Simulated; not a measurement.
# Al6Cu13Si: random occupations of a lattice

The task, for Al6Cu13Si: see how the arrangement of the elements on one lattice changes energy, volume and gap.

All numbers below are computed with an electronic-structure code (DFT PBE, scalar-relativistic, plane waves, PAW).

### 1 The structure to begin with

The cell holds 20 atoms (Al6Cu13Si): a = 7.076 Å, b = 7.076 Å, c = 7.076 Å, α = 106.60°, β = 106.60°, γ = 115.38°.

The sites of an ideal fcc lattice, at a guessed lattice constant, take 6 Al, 1 Si, 13 Cu (sublattices apart by semicolons), with a shake of 0.02 Å. Warren-Cowley parameters of the first shell (negative: unlike neighbours preferred): Al-Cu -0.03, Al-Si -0.67, Cu-Si +0.23. In a cell this small the draw can fall short of the order aimed at.

As a file:

```cif
data_structure
_symmetry_space_group_name_H-M 'P 1'
_symmetry_Int_Tables_number 1
_cell_length_a 7.0757
_cell_length_b 7.0757
_cell_length_c 7.0757
_cell_angle_alpha 106.602
_cell_angle_beta 106.602
_cell_angle_gamma 115.377
_cell_volume 270.50
loop_
_atom_site_label
_atom_site_type_symbol
_atom_site_fract_x
_atom_site_fract_y
_atom_site_fract_z
_atom_site_occupancy
Al1 Al 0.09888 0.69758 0.80269 1
Al2 Al 0.25460 0.74991 0.50148 1
Al3 Al 0.60325 0.20461 0.80425 1
Al4 Al 0.69997 0.89508 0.59719 1
Al5 Al 0.44817 0.14872 0.09456 1
Al6 Al 0.89740 0.30014 0.19725 1
Si1 Si 0.54996 0.84715 0.89374 1
Cu1 Cu 0.05016 0.34459 0.89734 1
Cu2 Cu 0.14579 0.05228 0.70176 1
Cu3 Cu 0.19992 0.40142 0.59820 1
Cu4 Cu 0.65627 0.55554 0.70220 1
Cu5 Cu 0.29918 0.10267 0.40003 1
Cu6 Cu 0.35416 0.44901 0.29717 1
Cu7 Cu 0.40250 0.80713 0.20281 1
Cu8 Cu 0.00174 0.00542 0.00248 1
Cu9 Cu 0.75213 0.25436 0.49671 1
Cu10 Cu 0.80139 0.60256 0.39962 1
Cu11 Cu 0.85530 0.95334 0.30256 1
Cu12 Cu 0.50245 0.49749 0.99767 1
Cu13 Cu 0.95738 0.65039 0.10259 1
```

### 2 Relaxation without symmetry, coarse mesh

A cheap relaxation: coarse mesh, no symmetry, loose thresholds.

File input.yaml:

```yaml
crystal:
  lattice:
    - [-5.67314235, 3.7820949, 1.89104745]
    - [5.67314235, 3.7820949, -1.89104745]
    - [-1.89104745, -3.7820949, -5.67314235]
  atoms:
    - { symbol: Al, position: [0.0988827223, 0.6975813645, 0.8026859805] }
    - { symbol: Al, position: [0.254595587, 0.749909941, 0.5014753204] }
    - { symbol: Al, position: [0.6032537116, 0.204605699, 0.8042534711] }
    - { symbol: Al, position: [0.6999652305, 0.895079887, 0.5971865078] }
    - { symbol: Al, position: [0.4481701887, 0.1487208569, 0.0945601714] }
    - { symbol: Al, position: [0.8973963963, 0.3001387989, 0.1972480318] }
    - { symbol: Si, position: [0.5499633581, 0.8471497707, 0.8937447163] }
    - { symbol: Cu, position: [0.0501582118, 0.3445909264, 0.8973448448] }
    - { symbol: Cu, position: [0.145792854, 0.052276245, 0.7017603749] }
    - { symbol: Cu, position: [0.1999189469, 0.4014151284, 0.5981960392] }
    - { symbol: Cu, position: [0.6562725602, 0.5555403449, 0.7022041211] }
    - { symbol: Cu, position: [0.2991804801, 0.1026686878, 0.4000263478] }
    - { symbol: Cu, position: [0.3541577356, 0.449011552, 0.2971686282] }
    - { symbol: Cu, position: [0.4025006889, 0.8071293184, 0.2028119935] }
    - { symbol: Cu, position: [0.0017448822, 0.0054194629, 0.0024762023] }
    - { symbol: Cu, position: [0.7521325624, 0.2543555554, 0.4967149761] }
    - { symbol: Cu, position: [0.8013900087, 0.6025620794, 0.399622973] }
    - { symbol: Cu, position: [0.8553037171, 0.9533363033, 0.3025621796] }
    - { symbol: Cu, position: [0.5024482486, 0.4974905112, 0.9976702902] }
    - { symbol: Cu, position: [0.9573824612, 0.6503881476, 0.1025864009] }
  symmetry: { detect: false }
basis:
  ecutwfc: 420
kpoints:
  mp_grid: { grid: [2, 2, 2], shift: [0.5, 0.5, 0.5] }
hamiltonian:
  xc: pbe
scf:
  occupations: { method: gaussian, width: 0.1 }
  lower_state_search: "off"
output:
  forces: true
  stress: true
  eigenvalues: true
relax:
  adjacent_minimum: "off"
  f_tol: 0.04
  max_steps: 50
  cell: { stress_tol: 0.3 }
```

The run is started by

```bash
dft run input.yaml --threads 4 --pin off --max-ram 9216MiB --backend cpu --events-out ev --progress --plain --runs-dir out
```

The program printed (excerpt; [...] marks lines left out):

```text
Warning: RAYON_NUM_THREADS=4 ignored (pool sized by the plan → 4); use --threads N
[...]
Pseudopotentials: kind: paw
Pseudopotential: Al, paw, valence charge 3, recommended cutoff 420 eV (normal), Al.paw
Pseudopotential: Si, paw, valence charge 4, recommended cutoff 420 eV (normal), Si.paw
Pseudopotential: Cu, paw, valence charge 19, recommended cutoff 420 eV (normal), Cu.paw
Functional definition: PBE
[...]
Crystal: 20 atoms, lattice volume = 270.500 Å³
Basis set: ecut = 420 eV, 5269 PW (Γ), exchange–correlation on 96×96×96 points (8 copies of the dense FFT grid, shifted against one another)
Bands: 162, of which v1, the nominal top of the filled ones, is band 135 counted from 1 (134 counted from 0)
[...]
relax step   9: F+E_penalty+E_count = -89990.11160014 eV  Δ(F+E_penalty+E_count) = -3.558e-4 eV  max|allowed force component| = 3.229e-2 eV/Å  Δτ_max = 0.0163 Å  P = -0.030 GPa  Ω = 259.377 Å³  energy of the carried Pulay correction = -1.139e-4 eV  (6 SCF iters, dr2 threshold 2.82e-7 eV, accepted)
[...]
relax step  10: F+E_penalty+E_count = -89990.11163110 eV  Δ(F+E_penalty+E_count) = -3.095e-5 eV  max|allowed force component| = 3.229e-2 eV/Å  Δτ_max = 0.0000 Å  P = -0.029 GPa  Ω = 259.377 Å³  stress off target by 2.66e-1 GPa  SCF on the basis re-selected at this cell (its energy is not [...]
SCF converged after 6 iterations
Free energy (F): -89990.111631 eV
[...]
E sigma→0 (E₀):  -89990.103875 eV
Entropy (-TS):   -0.015513 eV (-0.776 meV/atom)
```

### 3 The log goes on: elements placed on the fcc lattice with unlike neighbours

The log, continued:

```text
Fermi energy:    13.781554 eV
--- Per-component energies (eV) ---
  E_band       = -5337.398890
  E_kinetic    = 4081.237177
  E_local      = -68574.411728  (includes V_loc(G=0)·N_el)
  E_nonlocal   = 5141.170944
  E_hartree    = 30813.626050
  E_xc         = -1463.136535
  E_vxc        = -1730.085714  (∫ρ·V_xc dr)
  E_paw        = -24925.291576  (= ΣΔE_a)
  E_vpaw       = -5882.564672  (= ΣTr[D̂ρ^β])
  E_aug_tail   = 0.003588  (compensation charges beyond the density's cutoff)
  E_ewald      = -35063.294037
  E_smearing   = -0.015513  (= −TS)
  E_closure    = 0.000000  (closes the sum)
  Σ components = -89990.111631   (vs F -89990.111631, Δ=0.00e0)
--- Forces (eV/Å), atoms counted from 1 ---
  atom   1  Al    -0.00406984     0.00328807    -0.01660005
  atom   2  Al     0.02082386     0.00274982    -0.00585195
  atom   3  Al     0.00745832     0.00218051    -0.01410589
  atom   4  Al    -0.00989156     0.01192711    -0.01247312
  atom   5  Al     0.01998432    -0.01083275     0.03229045
  atom   6  Al     0.00125612     0.01279321     0.02507507
  atom   7  Si    -0.01805041    -0.01162249    -0.01757397
  atom   8  Cu     0.00362804    -0.00372655    -0.00716510
  atom   9  Cu    -0.01548672     0.00731982    -0.00238229
  atom  10  Cu     0.00304265    -0.00774555    -0.00621309
  atom  11  Cu     0.00023902    -0.00110257     0.00196523
  atom  12  Cu    -0.00188959     0.00245629    -0.00474205
  atom  13  Cu    -0.00178957    -0.00020304     0.01458542
  atom  14  Cu     0.00052375    -0.00105636     0.01220383
  atom  15  Cu     0.00073763    -0.00374936     0.00610771
  atom  16  Cu    -0.00746940    -0.00310154    -0.01443067
  atom  17  Cu     0.00685514    -0.00100371    -0.00767208
  atom  18  Cu    -0.00144506    -0.00354204     0.00760966
  atom  19  Cu    -0.00731655     0.00638107     0.00557308
  atom  20  Cu     0.00285946    -0.00140972     0.00380038
  max |Σ_I F_I| component: 5.69e-7 eV/Å
--- Stress (GPa, compression-positive) ---
        0.085785      -0.020632      -0.047849
       -0.020632       0.087440       0.003933
       -0.047849       0.003933      -0.259268
  P = ⅓ Tr σ = -0.0287 GPa (-0.287 kbar)
--- Band table (eV) ---
  k-point 0: bands = ["-99.4858", "-99.4322", "-99.4255", "-99.4152", "-99.4020", "-99.3189", "-99.2951", "-99.2926", "-99.2836", "-99.2609", "-99.1736", "-99.1455", "-99.0933", "-56.9630", "-56.8870", "-56.8660", "-56.8357", "-56.8337", "-56.8178", "-56.8041", "-56.7829", "-56.7725", "-56.7704", "-56.7664", "-56.7583", "-56.7488", "-56.7428", "-56.7314", "-56.7194", "-56.7113", "-56.7079", "-56.6986", "-56.6978", "-56.6947", "-56.6826", "-56.6672", "-56.6473", "-56.6217", "-56.6090", "-56.5999", "-56.5953", "-56.5901", "-56.5865", "-56.5825", "-56.5445", "-56.5344", "-56.5248", "-56.4999", "-56.4897", "-56.4716", "-56.4380", "-56.4162", "3.4378", "4.7516", "4.8927", "5.2445", "7.1549", "7.5289", "7.8871", "8.0256", "8.2795", "8.3776", "8.5671", "8.6807", "8.8510", "8.9973", "9.0748", "9.1023", "9.3178", "9.3586", "9.4363", "9.4643", "9.5019", "9.5524", "9.5792", "9.6018", "9.6548", "9.7146", "9.7331", "9.7956", "9.8420", "9.8631", "9.9239", "9.9504", "10.0272", "10.0638", "10.0983", "10.1388", "10.1843", "10.2371", "10.2455", "10.2774", "10.3134", "10.3374", "10.3687", "10.3849", "10.4305", "10.5265", "10.5618", "10.6056", "10.6205", "10.6411", "10.7024", "10.7152", "10.7577", "10.7951", "10.8246", "10.8798", "10.9033", "10.9216", "10.9771", "10.9964", "11.0398", "11.0826", "11.1182", "11.1409", "11.1785", "11.2152", "11.2486", "11.2782", "11.3590", "11.4077", "11.4625", "11.5874", "11.6093", "11.6892", "11.7704", "11.8132", "11.9636", "12.2471", "12.4519", "12.5447", "12.8964", "13.2632", "13.5262", "14.3132", "14.8780", "15.1210", "15.4543", "15.9193", "16.0714", "16.2061", "16.5651", "16.7780", "17.0688", "17.4269", "17.7285", "17.9772", "18.1099", "18.2511", "18.6479", "18.8758", "18.9800", "19.2801", "19.8946", "20.2257", "20.3436", "20.5656", "20.8232", "21.2260", "21.4206", "21.7034"]
  k-point 1: bands = ["-99.4858", "-99.4322", "-99.4255", "-99.4152", "-99.4020", "-99.3189", "-99.2951", "-99.2926", "-99.2836", "-99.2609", "-99.1736", "-99.1455", "-99.0933", "-56.9630", "-56.8870", "-56.8660", "-56.8357", "-56.8337", "-56.8178", "-56.8041", "-56.7829", "-56.7725", "-56.7705", "-56.7664", "-56.7583", "-56.7488", "-56.7428", "-56.7314", "-56.7195", "-56.7110", "-56.7081", "-56.6987", "-56.6979", "-56.6945", "-56.6826", "-56.6671", "-56.6473", "-56.6218", "-56.6088", "-56.5999", "-56.5956", "-56.5899", "-56.5865", "-56.5824", "-56.5445", "-56.5344", "-56.5248", "-56.4999", "-56.4897", "-56.4716", "-56.4380", "-56.4162", "3.2184", "4.8891", "5.5131", "5.7557", "6.3436", "7.0477", "7.3037", "7.6308", "7.8929", "8.3764", "8.8064", "8.9989", "9.0770", "9.1254", "9.2388", "9.3011", "9.3223", "9.3727", "9.3984", "9.4335", "9.4779", "9.5415", "9.5834", "9.6270", "9.6632", "9.6779", "9.7474", "9.7751", "9.8380", "9.8627", "9.9373", "9.9712", "9.9910", "10.0393", "10.0693", "10.1138", "10.1660", "10.2157", "10.2324", "10.2842", "10.3220", "10.3632", "10.3790", "10.4422", "10.4585", "10.5032", "10.5435", "10.5614", "10.6179", "10.6541", "10.6810", "10.7346", "10.7675", "10.8181", "10.8302", "10.8768", "10.9126", "10.9381", "10.9782", "11.0456", "11.0662", "11.0852", "11.1300", "11.1486", "11.1790", "11.2321", "11.2696", "11.2974", "11.3298", "11.3928", "11.4372", "11.4685", "11.5072", "11.5404", "11.6076", "12.4442", "12.7779", "12.9846", "13.0638", "13.2380", "13.4134", "13.4823", "13.7030", "14.0324", "14.1078", "14.5283", "14.7002", "15.1502", "15.4178", "15.5694", "15.8729", "16.1238", "16.3100", "16.5673", "17.8416", "18.3154", "18.6633", "18.8693", "19.1157", "19.1738", "19.6194", "19.8694", "20.1077", "20.4272", "20.5268", "20.7847", "21.1897", "21.5387", "21.7457", "22.2166"]
  k-point 2: bands = ["-99.4858", "-99.4322", "-99.4255", "-99.4152", "-99.4020", "-99.3189", "-99.2951", "-99.2926", "-99.2836", "-99.2609", "-99.1736", "-99.1455", "-99.0933", "-56.9630", "-56.8870", "-56.8660", "-56.8357", "-56.8337", "-56.8178", "-56.8041", "-56.7829", "-56.7724", "-56.7705", "-56.7665", "-56.7582", "-56.7488", "-56.7428", "-56.7314", "-56.7194", "-56.7114", "-56.7078", "-56.6988", "-56.6979", "-56.6942", "-56.6828", "-56.6671", "-56.6474", "-56.6218", "-56.6089", "-56.6000", "-56.5953", "-56.5900", "-56.5866", "-56.5824", "-56.5445", "-56.5344", "-56.5248", "-56.4999", "-56.4897", "-56.4716", "-56.4380", "-56.4162", "3.0740", "4.9160", "5.5196", "6.1382", "6.4179", "7.2187", "7.5242", "7.9158", "7.9748", "8.0793", "8.5737", "8.6006", "8.7430", "8.8098", "9.0210", "9.2112", "9.3138", "9.4064", "9.4629", "9.5259", "9.5898", "9.6146", "9.6459", "9.6867", "9.7179", "9.7807", "9.8086", "9.8492", "9.8834", "9.8964", "9.9713", "9.9823", "10.0319", "10.0684", "10.1063", "10.1485", "10.1622", "10.2024", "10.2335", "10.2644", "10.3097", "10.3624", "10.3951", "10.4175", "10.4706", "10.5474", "10.5735", "10.6073", "10.6388", "10.6670", "10.6980", "10.7274", "10.7545", "10.7882", "10.8272", "10.8445", "10.8923", "10.9304", "10.9647", "10.9995", "11.0174", "11.0713", "11.0798", "11.1564", "11.1751", "11.2266", "11.2501", "11.2933", "11.3340", "11.3727", "11.4100", "11.4741", "11.5843", "11.6072", "11.7536", "11.8684", "11.9902", "12.1145", "12.2073", "12.4828", "13.3463", "13.8596", "14.1020", "14.3934", "14.5661", "14.7958", "15.4310", "15.6328", "16.2492", "16.3298", "16.5075", "16.8491", "17.0571", "17.4923", "17.6404", "18.1131", "18.3410", "18.5924", "18.8409", "19.0927", "19.5855", "19.7133", "19.9249", "20.2161", "20.4826", "20.6188", "21.1033", "21.2082", "21.3154", "21.5783"]
  k-point 3: bands = ["-99.4858", "-99.4322", "-99.4255", "-99.4152", "-99.4020", "-99.3189", "-99.2951", "-99.2926", "-99.2836", "-99.2609", "-99.1736", "-99.1455", "-99.0933", "-56.9630", "-56.8870", "-56.8660", "-56.8357", "-56.8337", "-56.8178", "-56.8041", "-56.7829", "-56.7724", "-56.7705", "-56.7665", "-56.7582", "-56.7488", "-56.7428", "-56.7315", "-56.7195", "-56.7111", "-56.7080", "-56.6990", "-56.6978", "-56.6941", "-56.6828", "-56.6671", "-56.6474", "-56.6218", "-56.6088", "-56.5999", "-56.5955", "-56.5899", "-56.5866", "-56.5824", "-56.5445", "-56.5344", "-56.5248", "-56.4999", "-56.4897", "-56.4716", "-56.4380", "-56.4162", "3.0645", "4.9022", "5.5861", "6.0703", "6.5758", "7.1645", "7.4610", "7.7397", "8.0545", "8.1772", "8.4357", "8.6961", "8.7817", "8.9737", "9.0897", "9.2025", "9.2508", "9.3151", "9.4509", "9.5038", "9.5796", "9.6004", "9.6377", "9.6678", "9.7144", "9.7380", "9.8189", "9.8385", "9.8603", "9.9032", "9.9412", "9.9544", "9.9997", "10.0396", "10.0677", "10.1003", "10.1354", "10.1922", "10.2658", "10.2984", "10.3259", "10.4064", "10.4300", "10.4556", "10.5026", "10.5437", "10.5832", "10.6044", "10.6272", "10.6678", "10.6845", "10.7227", "10.7594", "10.7746", "10.8204", "10.8534", "10.9170", "10.9307", "10.9491", "10.9675", "11.0207", "11.0706", "11.0875", "11.1204", "11.1743", "11.2041", "11.2338", "11.2743", "11.2932", "11.3023", "11.3757", "11.4267", "11.4661", "11.5745", "11.6924", "11.9450", "12.0886", "12.1849", "12.5385", "13.1959", "13.3017", "13.4237", "13.5727", "14.6165", "14.6765", "15.0624", "15.3971", "15.6804", "15.9955", "16.2809", "16.8306", "16.9502", "17.2025", "17.4444", "17.7165", "17.9806", "18.2224", "18.5566", "18.8764", "19.2739", "19.3981", "19.5943", "19.9120", "20.0721", "20.3412", "20.5582", "20.7775", "20.9583", "21.0634", "21.2999"]
--- Relaxed structure (8 steps of the walk, 8 accepted, 2 SCFs on fresh bases) ---
  F+E_penalty+E_count = -89990.11163110 eV   max|allowed force component| = 3.229e-2 eV/Å   (the final SCF, on the basis selected at the relaxed cell)
  cell:  # Å, volume = 259.3766 Å³
    - [-5.427028916760435, 3.5934835060351715, 1.8544400122200186]
    - [5.396159584304199, 3.565059265697141, -1.8901995289126658]
    - [-1.9243149913996112, -3.544734415232612, -6.006734275703573]
  atoms:
    - { symbol: Al, position: [0.06762695980822336, 0.6747843990306073, 0.7921073212930422] }
    - { symbol: Al, position: [0.256251632632423, 0.7594352430014535, 0.49278482901076553] }
    - { symbol: Al, position: [0.6170364427420258, 0.21868578579619086, 0.8001958269284589] }
    - { symbol: Al, position: [0.7281912039889274, 0.9069402901696366, 0.5866618597336882] }
    - { symbol: Al, position: [0.44383969884964397, 0.16507096363845006, 0.11678562806992569] }
    - { symbol: Al, position: [0.9158176351864918, 0.2964555292036576, 0.2117508678466622] }
    - { symbol: Si, position: [0.549203999392774, 0.8473013065233772, 0.9060640228009887] }
    - { symbol: Cu, position: [0.05895480101275441, 0.34330305114962284, 0.9055471836532576] }
    - { symbol: Cu, position: [0.16799019526195244, 0.05707193573522812, 0.7078097413669591] }
    - { symbol: Cu, position: [0.18874888249464727, 0.4015345350827893, 0.5986928330957073] }
    - { symbol: Cu, position: [0.6295140212344824, 0.5530452957403309, 0.692108445553705] }
    - { symbol: Cu, position: [0.29460567287514905, 0.10720610395883677, 0.40154990337849605] }
    - { symbol: Cu, position: [0.3618379867873873, 0.4707711801797888, 0.3102995769033482] }
    - { symbol: Cu, position: [0.4021324248677794, 0.8064690299588306, 0.1903496999465515] }
    - { symbol: Cu, position: [-0.009940046607963354, -0.014934947654579166, -0.0047357057985554655] }
    - { symbol: Cu, position: [0.7385034651227507, 0.24242008741948046, 0.49034341116041985] }
    - { symbol: Cu, position: [0.8087921050864585, 0.5970958462005237, 0.3983304319345848] }
    - { symbol: Cu, position: [0.8489935504871177, 0.9386825146701936, 0.2913996938472451] }
    - { symbol: Cu, position: [0.5052483111300144, 0.5041061342941733, 0.9983286535567844] }
    - { symbol: Cu, position: [0.9572616098469613, 0.6439262966014085, 0.10592534661796646] }
```

Wall time 79 s (4 threads of Arm Neoverse V2, shared host); peak memory 1.1 GiB.

The steps of the relaxation:

| step | energy from step 1 (eV/cell) | largest force component (eV/Å) | pressure (GPa) | volume (Å³) |
| --- | --- | --- | --- | --- |
| 1 | 0.0000 | 1.0787 | -5.03 | 270.50 |
| 2 | -0.7425 | 0.5320 | -1.46 | 261.05 |
| 3 | -0.9877 | 0.2138 | 2.04 | 255.32 |
| 4 | -1.0253 | 0.2412 | -1.96 | 264.57 |
| 5 | -1.1151 | 0.0535 | -0.38 | 260.02 |
| 6 | -1.1210 | 0.0286 | 0.31 | 258.56 |
| 7 | -1.1217 | 0.0331 | -0.01 | 259.09 |
| 8 | -1.1168 | 0.0333 | 0.02 | 259.09 |
| 9 | -1.1172 | 0.0323 | -0.03 | 259.38 |
| 10 | -1.1172 | 0.0323 | -0.03 | 259.38 |

Step 1 is the start. Steps 8, 10 repeat the geometry before on a plane-wave basis chosen anew for that cell, so the energy can jump there without any move; the table keeps such jumps.

| input's cell | before | after | change |
| --- | --- | --- | --- |
| a (Å) | 7.076 | 6.768 | -4.3 % |
| b (Å) | 7.076 | 6.738 | -4.8 % |
| c (Å) | 7.076 | 7.235 | +2.3 % |
| α (°) | 106.60 | 103.85 | -2.76° |
| β (°) | 106.60 | 105.92 | -0.68° |
| γ (°) | 115.38 | 115.98 | +0.61° |
| volume (Å³/atom) | 13.53 | 12.97 | -4.1 % |

Largest move: Al4, 0.21 Å, apart from the change of the cell.

(Continued in part 2 of 3.)
